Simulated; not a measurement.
# Alloy of SiC and GeC (2 of 9 Si sites exchanged), 18 atoms

Aim: relax the alloy cell and compare the gap by PBEsol and HSE06.

Program: an electronic-structure code, PAW, plane waves. These are calculated values, not measurements.

### 1 Starting point

18 atoms (7 Si, 2 Ge, 9 C); a = 9.342 Å, b = 9.342 Å, c = 15.000 Å, α = 90.00°, β = 90.00°, γ = 120.00°. All atoms were shaken off their sites by about 0.02 Å along each axis.

Steps to follow: (2) PBEsol cell relaxation at a 3×3×1 mesh, on 7 threads of Arm Neoverse-V2; (3) HSE06 single point at a 2×2×1 mesh, on 7 threads of Arm Neoverse-V2.

Coordinates:

```cif
data_structure
_symmetry_space_group_name_H-M 'P 1'
_symmetry_Int_Tables_number 1
_cell_length_a 9.3423
_cell_length_b 9.3423
_cell_length_c 15.0000
_cell_angle_alpha 90.000
_cell_angle_beta 90.000
_cell_angle_gamma 120.000
_cell_volume 1133.79
loop_
_atom_site_label
_atom_site_type_symbol
_atom_site_fract_x
_atom_site_fract_y
_atom_site_fract_z
_atom_site_occupancy
Si1 Si 0.10985 0.22131 0.50197 1
Si2 Si 0.11174 0.55682 0.49644 1
Si3 Si 0.44525 0.22506 0.50118 1
Si4 Si 0.44591 0.55733 0.50283 1
Si5 Si 0.44571 0.89384 0.49950 1
Si6 Si 0.77973 0.22514 0.49983 1
Si7 Si 0.78238 0.55852 0.49879 1
Ge1 Ge 0.11279 0.88892 0.50188 1
Ge2 Ge 0.78092 0.88756 0.49816 1
C1 C 0.22234 0.11305 0.49938 1
C2 C 0.22270 0.44438 0.50072 1
C3 C 0.22210 0.77629 0.50050 1
C4 C 0.55197 0.10726 0.49903 1
C5 C 0.55497 0.44176 0.50100 1
C6 C 0.55568 0.77689 0.49776 1
C7 C 0.88927 0.11004 0.50162 1
C8 C 0.89162 0.44602 0.50073 1
C9 C 0.88474 0.77984 0.49752 1
```

### 2 PBEsol relaxation of the cell and the positions

Input file in.yaml:

```yaml
crystal:
  lattice:
    - [9.342344, 0.000000, 0.000000]
    - [-4.671172, 8.090707, 0.000000]
    - [0.000000, 0.000000, 15.000000]
  atoms:
    - { symbol: Si, position: [0.109849, 0.221305, 0.501967] }
    - { symbol: Si, position: [0.111736, 0.556822, 0.496437] }
    - { symbol: Si, position: [0.445248, 0.225058, 0.501175] }
    - { symbol: Si, position: [0.445914, 0.557326, 0.502834] }
    - { symbol: Si, position: [0.445713, 0.893839, 0.499504] }
    - { symbol: Si, position: [0.779727, 0.225137, 0.499832] }
    - { symbol: Si, position: [0.782375, 0.558520, 0.498791] }
    - { symbol: Ge, position: [0.112790, 0.888924, 0.501883] }
    - { symbol: Ge, position: [0.780919, 0.887559, 0.498155] }
    - { symbol: C, position: [0.222338, 0.113047, 0.499381] }
    - { symbol: C, position: [0.222701, 0.444379, 0.500723] }
    - { symbol: C, position: [0.222103, 0.776288, 0.500498] }
    - { symbol: C, position: [0.551972, 0.107256, 0.499028] }
    - { symbol: C, position: [0.554966, 0.441757, 0.500996] }
    - { symbol: C, position: [0.555679, 0.776890, 0.497759] }
    - { symbol: C, position: [0.889267, 0.110041, 0.501623] }
    - { symbol: C, position: [0.891618, 0.446024, 0.500732] }
    - { symbol: C, position: [0.884737, 0.779844, 0.497516] }
kpoints:
  mp_grid: { grid: [3, 3, 1] }
hamiltonian:
  xc: pbesol
scf:
  occupations: { method: fermi_dirac, width: 0.01 }
relax:
  f_tol: 0.03
  max_steps: 80
  escape_saddle: false
  adjacent_minimum: "off"
  cell: { fix: [c, alpha, beta] }
output:
  forces: true
  eigenvalues: true
  populations: true
```

The run is started by

```bash
$ dft run in.yaml --threads 7 --pin off --max-ram 13300MiB --runs-dir r --events-out ev --progress --plain
```

The program printed:

```text
Pseudopotentials: kind: paw
Functional definition: PBEsol
  exchange = pbesol_x
  correlation = pbesol_c
Crystal: 18 atoms, lattice volume = 1133.793 Å³
Basis set: ecut = 420 eV, 22191 PW (Γ), exchange–correlation on 128×128×216 points (8 copies of the dense FFT grid, shifted against one another)
Bands: 64, of which v1, the nominal top of the filled ones, is band 46 counted from 1 (45 counted from 0)
Symmetry: 1 space group operations
Space group: P1 (ITA 1), of the structure as read, at distance tolerance 1.0e-4 Å
k-points: 5 of 9 (time reversal used)
Non-local potential: Si, projectors of the file, l = 0: 2, l = 1: 2, l = 2: 2
Non-local potential: Ge, projectors of the file, l = 0: 2, l = 1: 2, l = 2: 3, l = 3: 1
Non-local potential: C, projectors of the file, l = 0: 2, l = 1: 2, l = 2: 1
PAW form: soft (Blöchl's): semilocal exchange-correlation on the pseudo side does not see the compensation charge
PAW frozen core: Si, regenerated for the run's functional, and the local potential with it (the file was generated under x = pbe(κ = 0.804, μ = 0.2195149727645171), c = pbe(β = 0.06672455060314922))
PAW frozen core: Ge, regenerated for the run's functional, and the local potential with it (the file was generated under x = pbe(κ = 0.804, μ = 0.2195149727645171), c = pbe(β = 0.06672455060314922))
PAW frozen core: C, regenerated for the run's functional, and the local potential with it (the file was generated under x = pbe(κ = 0.804, μ = 0.2195149727645171), c = pbe(β = 0.06672455060314922))
PAW one-centre angular grid: Si, 110 points (default); XC on 64 Gauss nodes
PAW one-centre angular grid: Ge, 590 points (default); XC on 64 Gauss nodes
PAW one-centre angular grid: C, 110 points (default); XC on 64 Gauss nodes
Initial density: superposition of atomic densities (neutral atoms: chi_scale 0, normalization atom), corrected by the library's trained network
Initial wavefunctions: pseudopotential atomic-orbital guess
Functional: x = pbesol(κ = 0.804, μ = 0.12345679012345678), c = pbesol(β = 0.046)
SCF iter   1: F=—  HF=-15068.586125 eV  |F-HF|=—  |Δ(HF+E_count)|=         —  Δρ=3.20e-3  dr2=1.40e-1  ethr=1.77e-3  ⟨swp⟩=9.0  Hψ=1767  notcnv=0  defer=11
preconditioner: auto → Resta (q_TF=auto, 1.795 Å⁻¹)  ε∞=1.9  [insulator: Δε(μ)=2.310 eV  Ē_g=9.937 eV  σ=0.010 eV  W_gap=1.00  n_scr=110 (ndim 8)  ℏωp=9.4 eV  f_vac=0.695  D(μ)=0.00/eV (n_scr^D=0)  ε∞_Penn≈1.9  vacuum switching on, ρ_ref=7.2e-3 e/Å³]
SCF iter   2: F=—  HF=-15068.561703 eV  |F-HF|=—  |Δ(HF+E_count)|=   2.44e-2  Δρ=9.34e-4  dr2=1.43e-2  ethr=1.53e-4  ⟨swp⟩=2.8  Hψ=560  notcnv=0  defer=50
SCF iter   3: F=—  HF=-15068.563915 eV  |F-HF|=—  |Δ(HF+E_count)|=   2.21e-3  Δρ=4.72e-4  dr2=3.50e-3  ethr=1.56e-5  ⟨swp⟩=3.0  Hψ=492  notcnv=0  defer=50
SCF iter   4: F=—  HF=-15068.565542 eV  |F-HF|=—  |Δ(HF+E_count)|=   1.63e-3  Δρ=1.84e-4  dr2=7.22e-4  ethr=3.80e-6  ⟨swp⟩=3.0  Hψ=507  notcnv=0  defer=50
SCF iter   5: F=—  HF=-15068.565474 eV  |F-HF|=—  |Δ(HF+E_count)|=   6.81e-5  Δρ=5.16e-5  dr2=4.25e-5  ethr=7.85e-7  ⟨swp⟩=2.0  Hψ=472  notcnv=0  defer=50
SCF iter   6: F=—  HF=-15068.565779 eV  |F-HF|=—  |Δ(HF+E_count)|=   3.05e-4  Δρ=1.63e-5  dr2=3.64e-6  ethr=4.62e-8  ⟨swp⟩=2.0  Hψ=482  notcnv=0  defer=50
SCF iter   7: F=—  HF=-15068.565785 eV  |F-HF|=—  |Δ(HF+E_count)|=   6.44e-6  Δρ=5.09e-6  dr2=4.62e-7  ethr=3.95e-9  ⟨swp⟩=2.0  Hψ=504  notcnv=0  defer=50
iter 8 did not close the SCF: its close was put off until two iterations running show no level that it waits for move by more than its bar (scf_convergence_deferred on its scf_iter line)
SCF iter   8: F=-15068.565786 eV  HF=-15068.565786 eV  |F-HF|=4.58e-8  |Δ(HF+E_count)|=   1.79e-7  Δρ=2.13e-6  dr2=7.14e-8  ethr=1.09e-10  ⟨swp⟩=18.0  Hψ=1892  notcnv=0
iter 9 did not close the SCF: its close was put off until two iterations running show no level that it waits for move by more than its bar (scf_convergence_deferred on its scf_iter line)
SCF iter   9: F=-15068.565786 eV  HF=-15068.565786 eV  |F-HF|=3.59e-9  |Δ(HF+E_count)|=   7.49e-8  Δρ=5.89e-7  dr2=5.89e-9  ethr=7.76e-11  ⟨swp⟩=8.6  Hψ=1252  notcnv=0
SCF iter  10: F=-15068.565786 eV  HF=-15068.565786 eV  |F-HF|=4.87e-10  |Δ(HF+E_count)|=   5.77e-9  Δρ=2.06e-7  dr2=7.12e-10  ethr=6.40e-12  ⟨swp⟩=5.2  Hψ=1127  notcnv=0
SCF 1 converged in 10 iterations: F = -15068.565786 eV  dr2 = 7.12e-10
relax step   1: F+E_penalty+E_count = -15068.56578566 eV  Δ(F+E_penalty+E_count) = +0.000e0 eV  max|allowed force component| = 3.492e0 eV/Å  Δτ_max = 0.0000 Å  P = +0.148 GPa  Ω = 1133.793 Å³  fix = [c, alpha, beta]  reactions: c -0.010 GPa; alpha -0.021, beta -0.003 GPa/rad  (10 SCF iters, dr2 threshold 1.00e-7 eV, accepted)
[... 12 lines left out ...]
relax step   2: F+E_penalty+E_count = -15069.00183650 eV  Δ(F+E_penalty+E_count) = -4.361e-1 eV  max|allowed force component| = 1.636e0 eV/Å  Δτ_max = 0.1516 Å  P = -0.056 GPa  Ω = 1135.674 Å³  energy of the carried Pulay correction = -5.484e-4 eV  fix = [c, alpha, beta]  reactions: c -0.014 GPa; alpha -0.002, beta -0.003 GPa/rad  (8 SCF iters, dr2 threshold 1.80e-6 eV, accepted)
[... 2 lines left out ...]
relax step   3: F+E_penalty+E_count = -15069.18809415 eV  Δ(F+E_penalty+E_count) = -1.863e-1 eV  max|allowed force component| = 3.790e-2 eV/Å  Δτ_max = 0.0971 Å  P = +0.022 GPa  Ω = 1133.598 Å³  energy of the carried Pulay correction = +5.687e-5 eV  fix = [c, alpha, beta]  reactions: c -0.001 GPa; alpha -0.000, beta -0.000 GPa/rad  (7 SCF iters, dr2 threshold 1.80e-6 eV, accepted)
[... 8 lines left out ...]
relax step   4: F+E_penalty+E_count = -15069.18835089 eV  Δ(F+E_penalty+E_count) = -2.567e-4 eV  max|allowed force component| = 3.551e-3 eV/Å  Δτ_max = 0.0079 Å  P = +0.001 GPa  Ω = 1134.056 Å³  energy of the carried Pulay correction = -7.688e-5 eV  fix = [c, alpha, beta]  reactions: c -0.001 GPa; alpha +0.000, beta -0.000 GPa/rad  (6 SCF iters, dr2 threshold 8.98e-8 eV, accepted)
[... 15 lines left out ...]
relax step   5: F+E_penalty+E_count = -15069.18842156 eV  Δ(F+E_penalty+E_count) = -7.067e-5 eV  max|allowed force component| = 3.556e-3 eV/Å  Δτ_max = 0.0000 Å  P = +0.001 GPa  Ω = 1134.056 Å³  fix = [c, alpha, beta]  reactions: c -0.001 GPa; alpha +0.000, beta -0.000 GPa/rad  stress off target by 1.73e-2 GPa on what of the cell is left free  SCF on the basis re-selected at this cell (its energy [...]
SCF converged after 8 iterations
an eigenvalue changed by more than its tolerance at an iteration that met the thresholds in force, so the SCF went on 2 times, its first undamped step at iteration 6: the last check found none over its tolerance
Free energy (F): -15069.188422 eV
Harris-Foulkes:  -15069.188422 eV  (|F-HF|=4.00e-11)
Internal energy: -15069.188422 eV  (E = F + TS)
E sigma→0 (E₀):  -15069.188422 eV
Fermi energy:    -1.303351 eV
--- Per-component energies (eV) ---
  E_band       = -1120.932505
  E_kinetic    = 1318.746566
  E_local      = -26472.198306  (includes V_loc(G=0)·N_el)
  E_nonlocal   = 1270.080492
  E_hartree    = 12230.918585
  E_xc         = -960.331822
  E_vxc        = -988.465756  (∫ρ·V_xc dr)
  E_paw        = -8312.686230  (= ΣΔE_a)
  E_vpaw       = -710.933482  (= ΣTr[D̂ρ^β])
  E_aug_tail   = 0.000833  (compensation charges beyond the density's cutoff)
  E_ewald      = 5854.034757
  E_core_change = 2.246702  (= ΣΔE_core)
  E_smearing   = -0.000000  (= −TS)
  E_closure    = 0.000000  (closes the sum)
  Σ components = -15069.188422   (vs F -15069.188422, Δ=0.00e0)
--- Forces (eV/Å), atoms counted from 1 ---
  atom   1  Si     0.00026098     0.00172891     0.00143097
  atom   2  Si    -0.00053743     0.00330833    -0.00143131
  atom   3  Si     0.00050613     0.00262999     0.00055470
  atom   4  Si    -0.00113060     0.00194149    -0.00055495
  atom   5  Si     0.00028584     0.00040724     0.00007783
  atom   6  Si    -0.00184187     0.00271004     0.00089686
  atom   7  Si     0.00055039     0.00197924    -0.00074709
  atom   8  Ge    -0.00038717     0.00228649     0.00018031
  atom   9  Ge    -0.00009134     0.00264312     0.00101349
  atom  10  C     -0.00173085    -0.00201757     0.00001240
  atom  11  C      0.00066148    -0.00247641     0.00098534
  atom  12  C      0.00122014    -0.00316262    -0.00059155
  atom  13  C      0.00087985     0.00071700    -0.00099313
  atom  14  C      0.00042137    -0.00210331     0.00082887
  atom  15  C     -0.00142388    -0.00239609     0.00027003
  atom  16  C      0.00245808    -0.00290153    -0.00144892
  atom  17  C     -0.00021754    -0.00173863     0.00079934
  atom  18  C      0.00011645    -0.00355634    -0.00128309
  max |Σ_I F_I| component: 6.48e-7 eV/Å
--- Stress (GPa, compression-positive) ---
       -0.013893       0.002230       0.000000
        0.002230       0.017141      -0.000000
        0.000000      -0.000000      -0.000751
  P = ⅓ Tr σ = 0.0008 GPa (0.008 kbar)
--- Band table (eV; the first three rows and the last of 5) ---
  k-point 0: bands = [... 34 lower levels ..., "-5.0087", "-4.9639", "-4.5700", "-4.5457", "-4.5427", "-4.5024", "-4.4791", "-4.4655", "-3.7731", "-3.7362", "-2.5344", "-2.5304", "-0.0698", "-0.0685", "0.5655", "1.2644", "1.3802", "1.3913", "1.5454", "1.6142", "1.6509", "1.7767", "1.7928", "1.8266", ... 6 higher levels ...]
[... 3 lines left out ...]
--- Relaxed structure (4 steps of the walk, 4 accepted, 1 SCFs on fresh bases) ---
  F+E_penalty+E_count = -15069.18842156 eV   max|allowed force component| = 3.556e-3 eV/Å   (the final SCF, on the basis selected at the relaxed cell)
  cell:  # Å, volume = 1134.0562 Å³
    - [9.344859270478956, -0.000288577144803371, -2.4144855761740784e-115]
    - [-4.672679550370574, 8.09055440398038, 2.705698079092539e-115]
    - [-3.876680589219491e-115, 2.778104480249068e-115, 15.0]
  atoms:
    - { symbol: Si, position: [0.11319150350942836, 0.22586812612432916, 0.4998939795486872] }
    - { symbol: Si, position: [0.1113880872679342, 0.5543282978205281, 0.4999522982695559] }
[... 16 atoms left out; the next input holds them all, rounded ...]
--- Löwdin populations: 18 sites ---
  site symbol       q [e]
     0     Si      2.8917
     1     Si      2.8866
     2     Si      2.8928
     3     Si      2.8866
     4     Si      2.8921
     5     Si      2.8928
     6     Si      2.8923
     7     Ge     13.0267
     8     Ge     13.0267
     9      C      4.9654
    10      C      5.0116
    11      C      4.9679
    12      C      5.0044
    13      C      5.0082
    14      C      4.9679
    15      C      4.9654
    16      C      5.0081
    17      C      4.9258
  spilling = 0.009643 (of n_electrons = 92.000000)
```

Wall time 41 s (7 threads of Arm Neoverse-V2, shared host); peak memory 2.2 GiB.

The walk (solves on a freshly chosen basis count as rows, and their energies jump a little):

```csv
accepted step,energy change (eV),largest force component (eV/Å),SCF cycles,pressure (GPa)
1,0.000,3.492,10,0.15
2,-0.436,1.636,8,-0.06
3,-0.622,0.038,7,0.02
4,-0.623,0.004,6,0.00
5,-0.623,0.004,8,0.00
```

Largest shifts, less the median shift:

```csv
atom,shift (Å),dx,dy,dz
C18,0.089,0.051,-0.061,0.041
C16,0.081,-0.007,0.077,-0.022
C15,0.063,-0.050,-0.013,0.035
Ge9,0.061,-0.048,0.024,0.030
Si2,0.058,0.009,-0.014,0.056
C10,0.055,0.012,0.053,0.011
Si7,0.053,-0.026,-0.042,0.021
Si1,0.053,0.010,0.044,-0.028
```

|  | before | after | change |
| --- | --- | --- | --- |
| a (Å) | 9.342 | 9.345 | +0.03 % |
| b (Å) | 9.342 | 9.343 | +0.01 % |
| c (Å) | 15.000 | 15.000 | +0.00 % |
| volume (Å³/atom) | 62.988 | 63.003 | +0.02 % |

At a 3×3×1 mesh the filled levels end at -2.530 eV and the empty ones begin at -0.070 eV, a spacing of 2.46 eV.

The top filled level lies 5.06 eV and the lowest empty level 2.60 eV below the vacuum level.

### 3 HSE06 single point

Input file in.yaml:

```yaml
crystal:
  lattice:
    - [9.344859, -0.000289, 0.000000]
    - [-4.672680, 8.090554, 0.000000]
    - [0.000000, 0.000000, 15.000000]
  atoms:
    - { symbol: Si, position: [0.113192, 0.225868, 0.499894] }
    - { symbol: Si, position: [0.111388, 0.554328, 0.499952] }
    - { symbol: Si, position: [0.446710, 0.224273, 0.499906] }
    - { symbol: Si, position: [0.443472, 0.554339, 0.499904] }
    - { symbol: Si, position: [0.445111, 0.889703, 0.499949] }
    - { symbol: Si, position: [0.778077, 0.224272, 0.499924] }
    - { symbol: Si, position: [0.776535, 0.552553, 0.499955] }
    - { symbol: Ge, position: [0.113382, 0.889740, 0.499977] }
    - { symbol: Ge, position: [0.776887, 0.889743, 0.499943] }
    - { symbol: C, position: [0.226418, 0.118785, 0.499906] }
    - { symbol: C, position: [0.222991, 0.445465, 0.499880] }
    - { symbol: C, position: [0.225925, 0.774443, 0.499998] }
    - { symbol: C, position: [0.556097, 0.111694, 0.499946] }
    - { symbol: C, position: [0.555853, 0.445058, 0.499892] }
    - { symbol: C, position: [0.549038, 0.774449, 0.499917] }
    - { symbol: C, position: [0.892875, 0.118790, 0.499946] }
    - { symbol: C, position: [0.889715, 0.445056, 0.499927] }
    - { symbol: C, position: [0.885986, 0.771458, 0.500018] }
kpoints:
  mp_grid: { grid: [2, 2, 1] }
hamiltonian:
  xc: hse06
scf:
  occupations: { method: fermi_dirac, width: 0.01 }
output:
  forces: true
  eigenvalues: true
  populations: true
  eigenstates: { kpoints: [[0, 0, 0]], e_range: [-4.0, 4.0], localisation: true }
```

The run is started by

```bash
$ dft run in.yaml --threads 7 --pin off --max-ram 13300MiB --runs-dir r --events-out ev --progress --plain
```

The log of this run was not kept. Its report gave:

```csv
item,value
plane waves,22191
k points,4
bands,64
electrons,92
SCF iterations,15
outer exchange loops,2
free energy (eV),-15296.6168
E at zero smearing (eV),-15296.6168
Fermi energy (eV),-1.261
largest force (eV/Å),0.068 on atom 18
```

It took 1.9 min on 7 threads of Arm Neoverse-V2, shared host; peak memory 3.4 GiB.

At a 2×2×1 mesh the filled levels end at -2.906 eV and the empty ones begin at 0.390 eV, a spacing of 3.30 eV.

The largest force by HSE06 is only 0.07 eV/Å (on C18), so the positions lie close to this level's own in this cell.

Planar mean of the electrostatic potential energy along c, from the vacuum level:

```csv
z (Å),v (eV)
0.00,0.00
0.28,0.00
0.56,0.00
0.69,0.00
0.97,0.00
1.25,0.00
1.53,0.00
1.81,0.00
2.08,0.00
2.22,0.00
2.50,0.00
2.78,0.00
3.06,0.00
3.33,0.00
3.47,0.00
3.75,0.00
4.03,0.00
4.31,-0.01
4.58,-0.01
4.72,-0.02
5.00,-0.04
5.28,-0.09
5.56,-0.22
5.83,-0.50
6.11,-1.13
6.25,-1.70
6.53,-3.80
6.81,-8.47
7.08,-16.88
7.36,-24.09
7.50,-25.19
7.78,-21.02
8.06,-12.30
8.33,-5.63
8.61,-2.53
8.75,-1.69
9.03,-0.74
9.31,-0.33
9.58,-0.14
9.86,-0.06
10.14,-0.03
10.28,-0.02
10.56,-0.01
10.83,0.00
11.11,0.00
11.39,0.00
11.53,0.00
11.81,0.00
12.08,0.00
12.36,0.00
12.64,0.00
12.78,0.00
13.06,0.00
13.33,0.00
13.61,0.00
13.89,0.00
14.17,0.00
14.31,0.00
14.58,0.00
14.86,0.00
```

The top filled level lies 5.43 eV and the lowest empty level 2.13 eV below the vacuum level.

### 4 Results

```
             level                     time  k points  top filled to lowest empty (eV)  top filled below vacuum (eV)
PBEsol, relaxation     41 s (7 CPU threads)     3×3×1                             2.46                          5.06
             HSE06  1.9 min (7 CPU threads)     2×2×1                             3.30                          5.43
```

| quantity | value |
| --- | --- |
| relaxation | 5 recorded steps, 0.62 eV gained |
| largest shift | 0.09 Å (C18) |
| relaxed cell | a = 9.345 Å, b = 9.343 Å, c = 15.000 Å, α = 90.00°, β = 90.00°, γ = 120.01° |

Relaxation gains 0.62 eV, with shifts up to 0.09 Å (C18), while the volume changes by +0.0 %. The relaxation ran on other k points, so part of any difference from the later rows can come from the mesh. 
